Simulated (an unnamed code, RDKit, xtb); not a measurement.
# CH9NOSi2: which of the isomers drawn lies lowest?, part 2 of 2

Which of a sample of isomers of CH9NOSi2 is the most stable in the gas at 298.15 K, and what are its properties? The sample is small against all isomers, and the most stable one of this formula need not be in it.

xtb, the unnamed code and PySCF; isolated molecules. The steps go on from the part before.

**10. c875a at MP2/def2-TZVPP**

File input.yaml:

```yaml
crystal:
  periodic: [false, false, false]
  atoms:
    - symbol: C
      position_ang: [1.649883, -0.828830, -1.794341]
    - symbol: N
      position_ang: [-0.814799, 0.687467, -1.285532]
    - symbol: O
      position_ang: [0.013298, -1.376643, 0.467277]
    - symbol: Si
      position_ang: [-0.087202, -0.865461, -1.126831]
    - symbol: Si
      position_ang: [-0.608062, -0.862529, 1.912582]
    - symbol: H
      position_ang: [2.247520, -0.062338, -1.275462]
    - symbol: H
      position_ang: [2.144607, -1.798849, -1.635385]
    - symbol: H
      position_ang: [1.656968, -0.602764, -2.871143]
    - symbol: H
      position_ang: [-0.970011, -1.831283, -1.840199]
    - symbol: H
      position_ang: [-1.819158, 0.812906, -1.254892]
    - symbol: H
      position_ang: [-0.323985, 1.541321, -1.048280]
    - symbol: H
      position_ang: [-0.057276, 0.476144, 2.292047]
    - symbol: H
      position_ang: [-2.099813, -0.752380, 1.857268]
    - symbol: H
      position_ang: [-0.235002, -1.850347, 2.964159]
basis:
  gaussian:
    orbitals: def2-TZVPP
correlation:
  method: mp2
  frozen_orbitals: {C: 1, Si: 5, O: 1, "N": 1, H: 0}
```

Run with:

```sh
$ dft run input.yaml --threads 2 --pin off --max-ram 4350MiB --events-out events.jsonl --progress --plain --runs-dir runs
```

The program printed:

```text
Warning: RAYON_NUM_THREADS=2 ignored (pool sized by the plan → 2); use --threads N
Functional definition: HF
  name "HF"
  exchange = exact_x
  correlation = 0
1739 factors; integrals over basis functions are off by at most 1.2e-3 eV
mean field evaluation 1: about -20417.0297 eV, gradient 5.1e1 eV
mean field evaluation 2: about -20417.3038 eV, gradient 5.2e1 eV
mean field evaluation 4: about -20422.8657 eV, gradient 4.9e0 eV
mean field evaluation 8: about -20422.9507 eV, gradient 3.0e-1 eV
mean field evaluation 16: about -20422.9514 eV, gradient 1.5e-6 eV
mean field -20422.95141351 eV, -750.5296212728 hartree, gradient 1.5e-6 eV, S^2 0.000000; 0 other end points of the search recorded, 0 dependent functions left out
13 core orbitals not correlated: weight in the atoms' cores, before any rotation towards them, 1.000 or more for the frozen orbitals, at most 0.000 for the correlated occupied ones
reference -20422.95141351 eV, -750.5296212728 hartree; 16, 16 occupied and 274, 274 virtual orbitals, 1739 factors
second order -23.92613849 eV of doubles, -0.00000000 eV of singles
Total energy: -20446.87755200 eV, -751.4088906446 hartree
```

Run time: 12 s. Hardware: 2 threads of Intel Xeon at 2.70GHz, shared host; peak memory 0.85 GiB.

**11. c726c at CCSD(T)/def2-SVP**

File input.yaml:

```yaml
crystal:
  periodic: [false, false, false]
  atoms:
    - {symbol: C, position_ang: [-1.448138, -0.159533, 1.046444]}
    - {symbol: "N", position_ang: [-1.325522, -0.541323, -0.340118]}
    - {symbol: O, position_ang: [1.301537, -0.132771, -1.345032]}
    - {symbol: Si, position_ang: [-0.323115, 0.213432, -1.512777]}
    - {symbol: Si, position_ang: [2.231647, -1.328282, -0.673925]}
    - {symbol: H, position_ang: [-1.065878, 0.863965, 1.185826]}
    - {symbol: H, position_ang: [-0.880022, -0.812047, 1.735538]}
    - {symbol: H, position_ang: [-2.500100, -0.154572, 1.379840]}
    - {symbol: H, position_ang: [-1.754014, -1.430343, -0.570979]}
    - {symbol: H, position_ang: [-0.777021, -0.282453, -2.842543]}
    - {symbol: H, position_ang: [-0.432569, 1.691236, -1.376939]}
    - {symbol: H, position_ang: [3.660582, -1.046510, -0.987496]}
    - {symbol: H, position_ang: [1.865500, -2.669568, -1.227572]}
    - {symbol: H, position_ang: [2.054286, -1.368431, 0.810859]}
basis:
  gaussian:
    orbitals: def2-SVP
correlation:
  method: ccsd_t
  frozen_orbitals: {C: 1, Si: 5, O: 1, "N": 1, H: 0}
```

Run with:

```sh
$ dft run input.yaml --threads 2 --pin off --max-ram 4350MiB --events-out events.jsonl --progress --plain --runs-dir runs
```

The program printed, shortened:

```text
Warning: RAYON_NUM_THREADS=2 ignored (pool sized by the plan → 2); use --threads N
Functional definition: HF
  name "HF"
[...]
1212 factors; integrals over basis functions are off by at most 1.4e-3 eV
[...]
mean field -20410.63885807 eV, -750.0771432063 hartree, gradient 2.5e-6 eV, S^2 0.000000; 0 other end points of the search recorded, 0 dependent functions left out
13 core orbitals not correlated: weight in the atoms' cores, before any rotation towards them, 1.000 or more for the frozen orbitals, at most 0.000 for the correlated occupied ones
reference -20410.63885807 eV, -750.0771432063 hartree; 16, 16 occupied and 94, 94 virtual orbitals, 1212 factors
second order -18.92881018 eV of doubles, -0.00000000 eV of singles
cycle   1  -19.97516174 eV  change    -1.0e0 eV  update   1.0e-1
[...]
cycle   9  -20.67809026 eV  change   -1.1e-5 eV  update   1.6e-5
perturbative correction -0.50419571 eV, -0.0185288506 hartree
Total energy: -20431.82114405 eV, -750.8555778580 hartree
```

Wall time 17 s (2 threads of Intel Xeon at 2.70GHz, shared host); peak memory 0.69 GiB.

**12. Free energies and the winner**

Energies in kcal/mol from c875a; G adds the thermal terms to the CCSD(T)/def2-SVP + MP2/def2-TZVPP - MP2/def2-SVP energy. The columns left of the relaxed level are at the tight-binding geometries.

```csv
label,SMILES,spin,GFN2-xTB,HF/STO-3G,r2SCAN-D4/def2-SVP,PBE0-D3(BJ)/def2-SVP,HF/def2-SVP,MP2/def2-SVP,CCSD(T)/def2-SVP + MP2/def2-TZVPP - MP2/def2-SVP,G,share at equilibrium,T1
c875a,C[Si@H](N)O[SiH3],singlet,0.0,0.0,0.0,0.0,0.0,0.0,0.0,0.0,100.0 %,0.011
c726c,CN[SiH2]O[SiH3],singlet,-5.1,15.4,19.6,18.0,16.5,17.9,20.4,20.1,< 0.1 %,0.011
c334a,CN([SiH3])[SiH2]O,singlet,15.6,17.1,29.1,29.3,32.1,29.6,32.3,33.0,< 0.1 %,0.011
```

Lowest found: c875a, `C[Si@H](N)O[SiH3]`, a singlet. Bond lengths: C1–Si4 1.861 Å, N2–Si4 1.722 Å, O3–Si4 1.677 Å, O3–Si5 1.655 Å, C1–H6 1.102 Å, C1–H7 1.100 Å, C1–H8 1.100 Å, Si4–H9 1.490 Å, N2–H10 1.013 Å, N2–H11 1.013 Å, Si5–H12 1.496 Å, Si5–H13 1.497 Å, Si5–H14 1.490 Å. Some angles: C1–Si4–N2 110.1°, C1–Si4–O3 106.9°, N2–Si4–O3 112.8°, Si4–O3–Si5 135.5°, C1–Si4–H9 113.2°, N2–Si4–H9 106.9°, O3–Si4–H9 107.0°, Si4–C1–H6 110.6°, Si4–C1–H7 110.5°, Si4–C1–H8 111.2°.

```xyz
14

C     1.6499   -0.8288   -1.7943
N    -0.8148    0.6875   -1.2855
O     0.0133   -1.3766    0.4673
Si   -0.0872   -0.8655   -1.1268
Si   -0.6081   -0.8625    1.9126
H     2.2475   -0.0623   -1.2755
H     2.1446   -1.7988   -1.6354
H     1.6570   -0.6028   -2.8711
H    -0.9700   -1.8313   -1.8402
H    -1.8192    0.8129   -1.2549
H    -0.3240    1.5413   -1.0483
H    -0.0573    0.4761    2.2920
H    -2.0998   -0.7524    1.8573
H    -0.2350   -1.8503    2.9642
```

**13. Summary of results**

This closing draws on all 2 parts.

```
                                 quantity                                                                    value
                   lowest structure found                                               C[Si@H](N)O[SiH3], singlet
                            next finalist                      CN[SiH2]O[SiH3], singlet, 20.1 kcal/mol higher in G
share at equilibrium, among the finalists                                                                  100.0 %
                                   funnel  25 starts, 25 minima at GFN2-xTB, 9 screening runs, 3 relaxed, 3 ranked
```

`C[Si@H](N)O[SiH3]` comes out lowest. The margin of 20.1 kcal/mol over the next finalist is beyond the usual error of the last level; it says nothing of structures that weren't ranked. HF/STO-3G, r2SCAN-D4/def2-SVP, PBE0-D3(BJ)/def2-SVP, HF/def2-SVP and MP2/def2-SVP already put its bonding pattern lowest among the structures in one piece; GFN2-xTB favours the singlet CN[SiH2]O[SiH3] (c726b, not a finalist). 3 minima inside the window were never screened. The search is not exhaustive (a finite list of starts, one conformer a finalist), so a lower isomer can't be ruled out. Only 8 drawn patterns were tried, so whole families of isomers are missing, and the result ranks this sample alone.
